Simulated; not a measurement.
**Ga2AsP (ordered alloy on rocksalt lattice): optical response by level**

Aim: the dielectric function of Ga2AsP (ordered alloy on rocksalt lattice) in the independent-particle picture, and how it depends on the functional. The runs, in order: optics with PBE on 6×6×6; optics with r2SCAN on 6×6×6.

Method: plane waves, PAW; no local fields, no excitons.

3 further runs of the same task are left out: 3 that didn't finish. Runs told in other sessions of the task aren't counted.

## Step 1: The starting structure

It takes space group R-3m (No. 166, trigonal). The conventional cell has a = 3.667 Å, b = 3.667 Å, c = 18.366 Å, α = 90.00°, β = 90.00°, γ = 120.00°. P (site symmetry -3m) is surrounded by 6 Ga at 2.55 Å. Around As (site symmetry -3m) lie 6 Ga at 2.67 Å. Around Ga (site symmetry 3m) lie 3 P at 2.55 Å and 3 As at 2.67 Å.

Structure file:

```
P As Ga
1.0
     1.83363    1.05865    6.12196
    -1.83363    1.05865    6.12196
     0.00000   -2.11730    6.12196
P As Ga
1 1 2
Direct
  0.00000 0.00000 0.00000
  0.50000 0.50000 0.50000
  0.25563 0.25563 0.25563
  0.74437 0.74437 0.74437
```

Cell and atoms come from an earlier r2SCAN relaxation.

## Step 2: Optics, PBE

input.yaml

```yaml
crystal:
  lattice:
    - [1.8336328587, 1.0586484246, 6.1219575958]
    - [-1.8336328587, 1.0586484246, 6.1219575958]
    - [0.0, -2.1172968491, 6.1219575958]
  atoms:
    - { symbol: P, position: [1.0, 0.0, 0.0] }
    - { symbol: As, position: [0.5, 0.5, 0.5] }
    - { symbol: Ga, position: [0.2556345104, 0.2556345104, 0.2556345104] }
    - { symbol: Ga, position: [0.7443654896, 0.7443654896, 0.7443654896] }
kpoints:
  mp_grid: { grid: [6, 6, 6] }
hamiltonian:
  xc: pbe
scf:
  occupations: { method: fermi_dirac, width: 0.02 }
output:
  optics:
    e_range: [0, 12]
    de: 0.05
    sigma: 0.1
    bands: { spectra_wanted_up_to: 12 }
```

Started as:

```bash
$ dft run input.yaml --threads 4 --pin off --max-ram 3686MiB --backend cpu --events-out ev --progress --plain --runs-dir out
```

The program printed:

```text
Warning: RAYON_NUM_THREADS=4 ignored (pool sized by the plan → 4); use --threads N
basis.fft_grid_basis auto: the FFT boxes are laid along the combinations [[1, 0, -1], [0, 1, -1], [0, 0, 1]] of the cell's own vectors, 3.667, 3.667 and 6.478 Å long. The dense box has 25×25×45 points. Along the cell's own vectors, as sized, it would have 45×45×45, 3.24 times as many. Of the 12 symmetry operations that the crystal satisfies within crystal.symmetry.tolerance (time reversal apart; of a slab, those that keep its plane) the dense box along the cell's own vectors carries 12, and the one as laid loses 8 of those. basis.fft_grid_basis: typed keeps the cell's own vectors: state it where this run's energies or levels are differenced outside the engine with another run's, or held beside a run that keeps those vectors.
Engine: dft, aarch64-unknown-linux-gnu
Pseudopotentials: kind: paw
Pseudopotential: P, paw, valence charge 5, recommended cutoff 420 eV (normal), P.paw
Pseudopotential: As, paw, valence charge 15, recommended cutoff 420 eV (normal), As.paw
Pseudopotential: Ga, paw, valence charge 13, recommended cutoff 420 eV (normal), Ga.paw
Functional definition: PBE
  parameter kappa = 0.804
  parameter beta = 0.06672455060314922
  exchange = pbe_x(kappa = kappa, mu = beta*pi^2/3)
  correlation = pbe_c(beta = beta)
Crystal: 4 atoms, lattice volume = 71.303 Å³
Basis set: ecut = 420 eV, 1413 PW (Γ), FFT grids on a1−a3, a2−a3, a3
Bands: 28, of which v1, the nominal top of the filled ones, is band 23 counted from 1 (22 counted from 0)
Symmetry: 12 space group operations
Space group: R-3m (ITA 166), of the structure as read, at distance tolerance 4.1e-5 Å
k-points: 32 of 216
Non-local potential: P, projectors of the file, l = 0: 2, l = 1: 2, l = 2: 2
Non-local potential: As, projectors of the file, l = 0: 2, l = 1: 2, l = 2: 3, l = 3: 1
Non-local potential: Ga, projectors of the file, l = 0: 2, l = 1: 2, l = 2: 3, l = 3: 1
PAW form: soft (Blöchl's): semilocal exchange-correlation on the pseudo side does not see the compensation charge
PAW one-centre angular grid: P, 110 points (default); XC on 64 Gauss nodes
PAW one-centre angular grid: As, 590 points (default); XC on 64 Gauss nodes
PAW one-centre angular grid: Ga, 590 points (default); XC on 64 Gauss nodes
Initial density: superposition of atomic densities (neutral atoms: chi_scale 0, normalization atom), corrected by the library's trained network
Initial wavefunctions: pseudopotential atomic-orbital guess
Functional: x = pbe(κ = 0.804, μ = 0.2195149727645171), c = pbe(β = 0.06672455060314922)
SCF iter   1: F=—  HF=-13177.987555 eV  |F-HF|=—  |Δ(HF+E_count)|=         —  Δρ=3.76e-3  dr2=3.39e-2  ethr=1.77e-3  ⟨swp⟩=6.3  Hψ=3952  notcnv=0
preconditioner: auto → Kerker (q_TF=auto, 2.536 Å⁻¹)  [metal: Δε(μ)=0.022 eV  Ē_g=14.070 eV  σ=0.020 eV  W_gap=0.26  n_scr=22 (ndim 8)  ℏωp=26.4 eV  f_vac=0.000  D(μ)=3.52/eV (n_scr^D=28)]
SCF iter   2: F=—  HF=-13177.982035 eV  |F-HF|=—  |Δ(HF+E_count)|=   5.52e-3  Δρ=2.38e-3  dr2=1.03e-2  ethr=7.37e-5  ⟨swp⟩=2.0  Hψ=1305  notcnv=0  defer=17
SCF iter   3: F=—  HF=-13177.981107 eV  |F-HF|=—  |Δ(HF+E_count)|=   9.28e-4  Δρ=1.32e-3  dr2=1.74e-3  ethr=2.23e-5  ⟨swp⟩=2.1  Hψ=1596  notcnv=0  defer=20
SCF iter   4: F=—  HF=-13177.979970 eV  |F-HF|=—  |Δ(HF+E_count)|=   1.14e-3  Δρ=5.09e-4  dr2=2.85e-4  ethr=3.77e-6  ⟨swp⟩=2.0  Hψ=1586  notcnv=0  defer=20
SCF iter   5: F=—  HF=-13177.979917 eV  |F-HF|=—  |Δ(HF+E_count)|=   5.31e-5  Δρ=1.79e-4  dr2=4.53e-5  ethr=6.20e-7  ⟨swp⟩=2.1  Hψ=1441  notcnv=0  defer=20
SCF iter   6: F=—  HF=-13177.979909 eV  |F-HF|=—  |Δ(HF+E_count)|=   8.13e-6  Δρ=6.95e-5  dr2=3.58e-6  ethr=9.84e-8  ⟨swp⟩=3.0  Hψ=1595  notcnv=0  defer=20
SCF iter   7: F=—  HF=-13177.979911 eV  |F-HF|=—  |Δ(HF+E_count)|=   2.30e-6  Δρ=2.29e-5  dr2=4.89e-7  ethr=7.77e-9  ⟨swp⟩=2.0  Hψ=1607  notcnv=0  defer=20
SCF iter   8: F=—  HF=-13177.979911 eV  |F-HF|=—  |Δ(HF+E_count)|=   2.51e-7  Δρ=8.80e-6  dr2=4.64e-8  ethr=1.06e-9  ⟨swp⟩=2.0  Hψ=1607  notcnv=0  defer=20
SCF iter   9: F=—  HF=-13177.979911 eV  |F-HF|=—  |Δ(HF+E_count)|=   1.22e-8  Δρ=3.66e-6  dr2=6.89e-9  ethr=1.01e-10  ⟨swp⟩=2.0  Hψ=1448  notcnv=0  defer=20
SCF iter  10: F=—  HF=-13177.979911 eV  |F-HF|=—  |Δ(HF+E_count)|=  2.35e-10  Δρ=6.20e-7  dr2=3.80e-10  ethr=1.50e-11  ⟨swp⟩=2.0  Hψ=1416  notcnv=0  defer=20
SCF iter  11: F=—  HF=-13177.979911 eV  |F-HF|=—  |Δ(HF+E_count)|=  1.82e-12  Δρ=1.46e-7  dr2=1.96e-11  ethr=1.00e-12  ⟨swp⟩=2.0  Hψ=1443  notcnv=0  defer=20
SCF iter  12: F=-13177.979911 eV  HF=-13177.979911 eV  |F-HF|=1.82e-12  |Δ(HF+E_count)|=  3.64e-12  Δρ=3.82e-8  dr2=1.07e-12  ethr=1.00e-12  ⟨swp⟩=6.0  Hψ=2928  notcnv=0
SCF 1 converged in 12 iterations: F = -13177.979911 eV  dr2 = 1.07e-12
NSCF: frozen V_eff on 32 k-points
Optics k sum: 0 of 32 k-points
[...]
output.optics: what the bands over the 48 summed would add to eps1, eps2 and the energy-loss function is held between a lower and an upper bound (6 Lanczos steps). eps1, eps2 and their loss function (loss_summed_bands) are given on every row as the summed bands alone make them. Along an axis, on a row where the two bounds hold the loss function to about 1 % of the greater of itself and 0.5 % of |1/eps|, its cell (loss_completed) is given, with the completed eps1 and eps2 that it is formed of (a cell that is left empty reads nan in the table and null in the record). The two bounds hold it so along every axis on all 240 rows up to 12.000 eV. The run works to bound the rows up to 12.000 eV and no higher ones: a peak of the loss function over that energy may be left empty with no warning. To have the run work for it, set output.optics.bands.spectra_wanted_up_to to a higher energy. perfect_screening_sum, loss_f_sum_n_eff and, beside carriers, perfect_screening_limit are those of loss_summed_bands: over the bounded function the two sums would run over rows that are not all bounded, and lack what the bands left out lay past the top of the energy grid. Bounded is said of the bands left out alone, which are those that the basis at basis.ecutwfc holds: it says nothing of that cutoff, of the k-point mesh, of what the sum inside its cells errs by (eps2_relative_error), of the factors of all_electron_strengths, nor of how far the SCF is converged. The bands left out are taken at the k-points, and what their mean over the points' cells stands off that by is in neither bound: the run's estimate of it, which the test of a row counts in, is 0.02 % of |eps| at the most among the values given; where the mean stood off by over 0.5 % the points' spread read 0.1 to 3 times that
SCF converged after 12 iterations
Free energy (F): -13177.979911 eV
Harris-Foulkes:  -13177.979911 eV  (|F-HF|=1.82e-12)
Internal energy: -13177.975851 eV  (E = F + TS)
E sigma→0 (E₀):  -13177.977881 eV
Entropy (-TS):   -0.004060 eV (-1.015 meV/atom)
Fermi energy:    10.187808 eV
--- Per-component energies (eV) ---
  E_band       = -263.890725
  E_kinetic    = 404.483796
  E_local      = -5514.349437  (includes V_loc(G=0)·N_el)
  E_nonlocal   = 212.299942
  E_hartree    = 2743.489214
  E_xc         = -279.292085
  E_vxc        = -256.573725  (∫ρ·V_xc dr)
  E_paw        = -6381.419270  (= ΣΔE_a)
  E_vpaw       = -596.729458  (= ΣTr[D̂ρ^β])
  E_aug_tail   = -0.000245  (compensation charges beyond the density's cutoff)
  E_ewald      = -4363.187766
  E_smearing   = -0.004060  (= −TS)
  E_closure    = 0.000000  (closes the sum)
  Σ components = -13177.979911   (vs F -13177.979911, Δ=0.00e0)
--- Band table (eV; the first three rows and the last of 32) ---
  k-point 0: bands = ["-25.2312", "-25.2312", "-25.1983", "-25.1983", "-25.1837", "-4.5801", "-4.5801", "-4.5417", "-4.5417", "-4.5320", "-4.5215", "-4.5215", "-4.5215", "-4.4786", "-4.4786", "-3.1818", "-0.6690", "2.2658", "10.0185", "10.0185", "10.0335", "10.8124", "10.8124", "11.0749", "13.2902", "13.2902", "13.2948", "15.2626"]
  k-point 1: bands = ["-25.2312", "-25.2302", "-25.1987", "-25.1984", "-25.1831", "-4.6149", "-4.5699", "-4.5591", "-4.5411", "-4.5274", "-4.5192", "-4.5133", "-4.5115", "-4.4910", "-4.4778", "-2.8045", "-0.3783", "2.7040", "7.6637", "8.1179", "9.4036", "9.8477", "10.1149", "11.7982", "13.2045", "14.5634", "15.0606", "15.3911"]
  k-point 2: bands = ["-25.2313", "-25.2282", "-25.1995", "-25.1986", "-25.1821", "-4.6701", "-4.6110", "-4.5572", "-4.5399", "-4.5344", "-4.5186", "-4.4977", "-4.4894", "-4.4873", "-4.4723", "-1.7015", "0.2306", "3.6067", "5.1819", "5.6188", "8.5733", "9.1142", "9.2405", "10.6061", "11.2755", "15.3988", "16.1347", "16.2579"]
  k-point 31: bands = ["-25.2312", "-25.2312", "-25.1983", "-25.1983", "-25.1837", "-4.5659", "-4.5659", "-4.5545", "-4.5545", "-4.5303", "-4.5200", "-4.5113", "-4.5113", "-4.4903", "-4.4903", "-2.3890", "-2.2458", "5.3953", "5.6103", "9.9720", "9.9720", "10.6572", "10.6572", "13.1695", "13.5956", "14.6092", "14.6092", "15.5560"]
```

It took 2.3 min on 4 threads of Arm Neoverse N1, shared host; peak memory 0.99 GiB.

optics.tsv begins:

```
# eps2_relative_error = 0.0032
# drude_weight_relative_error = 0.0500
# drude_damping_ev = 0e0
# drude_plasma_energy_squared_ev2(xx yy zz xy xz yz) = 59.784227 59.784227 63.805778 0.000000 0.000000 0.000000
# drude_plasma_energy_ev(xx yy zz) = 7.732026 7.732026 7.987852
# f_sum_n_eff(xx yy zz) = 17.526218 17.526218 17.517773 of n_electrons = 46.000000
# n_bands = 48
# n_bands_set_by = photon_energy
# valid_up_to_ev = 19.891477
```

The dielectric function from optics.tsv (yy equals xx), one row in 8 (narrow peaks fall between the rows):

```tsv
E (eV)	ε₂ xx	ε₂ zz	ε₁ xx	ε₁ zz
0.05	86.67	63.68	-23648.00	-25363.00
0.45	107.98	59.38	-291.55	-304.10
0.85	24.48	11.66	-98.53	-83.63
1.25	6.07	3.89	-26.57	-20.74
1.65	13.88	7.89	12.19	16.09
2.05	51.41	54.43	4.84	15.75
2.45	36.99	42.57	-21.92	-20.39
2.85	19.15	21.69	-19.31	-18.07
3.25	13.91	16.75	-15.46	-15.93
3.65	9.98	12.41	-12.41	-13.16
4.05	7.33	8.46	-9.88	-11.72
4.45	5.94	6.39	-7.37	-8.95
4.85	5.67	5.34	-5.34	-6.80
5.25	6.40	5.41	-5.70	-5.85
5.65	4.96	5.11	-5.10	-5.68
6.05	4.92	3.77	-3.54	-4.04
6.45	4.76	5.11	-4.48	-4.11
6.85	4.59	4.43	-4.54	-4.68
7.25	3.44	3.53	-4.52	-4.46
7.65	2.84	2.92	-4.10	-4.05
8.05	2.33	2.38	-3.77	-3.82
8.45	1.86	1.88	-3.36	-3.44
8.85	1.58	1.55	-2.94	-3.04
9.25	1.34	1.30	-2.63	-2.68
9.65	1.17	1.14	-2.30	-2.36
10.05	1.04	1.00	-2.04	-2.09
10.45	0.95	0.90	-1.79	-1.83
10.85	0.88	0.84	-1.62	-1.64
11.25	0.79	0.75	-1.46	-1.49
11.65	0.72	0.68	-1.30	-1.30
```

Tallest peaks of ε₂ (mean of the periodic axes): 129.4 at 0.20 eV, 53.8 at 2.15 eV. The bands are partly filled, so the low end hangs on the mesh and the damping.

(Part 1 of 2 ends here.)
